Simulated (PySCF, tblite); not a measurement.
**C₄H₁₂GeS: geometry, infrared bands and NMR shifts**

What infrared bands and NMR shifts should C₄H₁₂GeS (`CC(C)[CH2][GeH2][SH]`) show?

The runs use tblite 0.8.0 and PySCF 2.14.0, with density-fitted response routines of our own; the level of theory stands in each step. All values are computed, except where a source is named. Atoms count from 0, in the outputs and in this text.

### 1 The molecule as given

18 atoms, charge 0, multiplicity 1; geometry from: force field or distance geometry start.

Bonds of the start (Å): C0–C1 1.54, C1–C2 1.52, C1–C3 1.54, C3–Ge4 1.96, Ge4–S5 2.21, C0–H6 1.12, C0–H7 1.10, C0–H8 1.11, C1–H9 1.12, C2–H10 1.12, C2–H11 1.10, C2–H12 1.12, C3–H13 1.10, C3–H14 1.10, Ge4–H15 1.55, Ge4–H16 1.54, S5–H17 1.40.

### 2 Optimising the geometry with GFN2-xTB

The job: settings as JSON, then the geometry in Å.

```
{"job": {"kind": "relax", "xc": "GFN2-xTB", "basis": "xTB"}, "charge": 0, "multiplicity": 1}
C     -1.298200    -1.064000     0.518200
C     -0.521200     0.256900     0.419300
C     -1.466400     1.441800     0.525300
C      0.303700     0.341600    -0.881000
Ge     1.801600    -0.924900    -0.884200
S      3.074200    -0.608200     0.895700
H     -1.981800    -1.171000    -0.359600
H     -0.613000    -1.925800     0.562700
H     -1.913400    -1.080700     1.447600
H      0.171800     0.307100     1.301900
H     -2.192200     1.439900    -0.331800
H     -0.909300     2.395700     0.510300
H     -2.055300     1.405700     1.482000
H      0.741700     1.350800    -0.982600
H     -0.345800     0.148600    -1.752600
H      2.644500    -0.673100    -2.154800
H      1.289100    -2.381300    -0.915400
H      3.261300     0.747100     0.587500
```

The run is started by

```bash
> OMP_NUM_THREADS=1 python probes_run.py task.json out
```

The driver reads the jobs from task.json and runs them one after another.

**Question.** This job is followed by: GFN2-xTB harmonic vibrations, gas phase; GIAO PBE0/pcSseg-1 NMR shielding, non-relativistic, gas phase. Predict these results of the whole session: strongest single infrared mode (GFN2-xTB); zero-point energy (GFN2-xTB); 13C shifts against TMS (PBE0/pcSseg-1, means over atoms taken as alike); 1H shifts against TMS (PBE0/pcSseg-1, means over atoms taken as alike); 73Ge shifts against GeMe4 (PBE0/pcSseg-1); 33S shifts against CS2 (PBE0/pcSseg-1).

**Answer**, as computed:

| quantity | value |
| --- | --- |
| strongest single infrared mode (GFN2-xTB) | 1958 cm⁻¹, 424 km/mol |
| zero-point energy (GFN2-xTB) | 89.8 kcal/mol |
| 13C shifts against TMS (PBE0/pcSseg-1, means over atoms taken as alike) | 31.2, 27.2, 26.7 ppm |
| 1H shifts against TMS (PBE0/pcSseg-1, means over atoms taken as alike) | 4.80, 1.93, 1.03, 0.94, -0.61 ppm |
| 73Ge shifts against GeMe4 (PBE0/pcSseg-1) | -95 ppm |
| 33S shifts against CS2 (PBE0/pcSseg-1) | -293 ppm |

**Reading.** The optimisation took 87 steps and gained 0.208 eV; among the close pairs (by a distance rule), S5–H17 changed most, from 1.402 to 1.327 Å. All 48 modes are real, so the xTB geometry is a minimum. The strongest single mode, at 1958 cm⁻¹, moves mainly H16. GFN2-xTB is a fitted tight-binding method: band positions and strengths are rough. Its intensities can rank the bands wrongly. Spin-orbit coupling is left out, which matters for shieldings and couplings at and beside the heavy atoms.

Wall times with 18 atoms in the input: PBE0/pcSseg-1 NMR shielding in PySCF, 56 s, on one thread of Arm Neoverse N1. The hosts were shared with other jobs, which can slow a run.
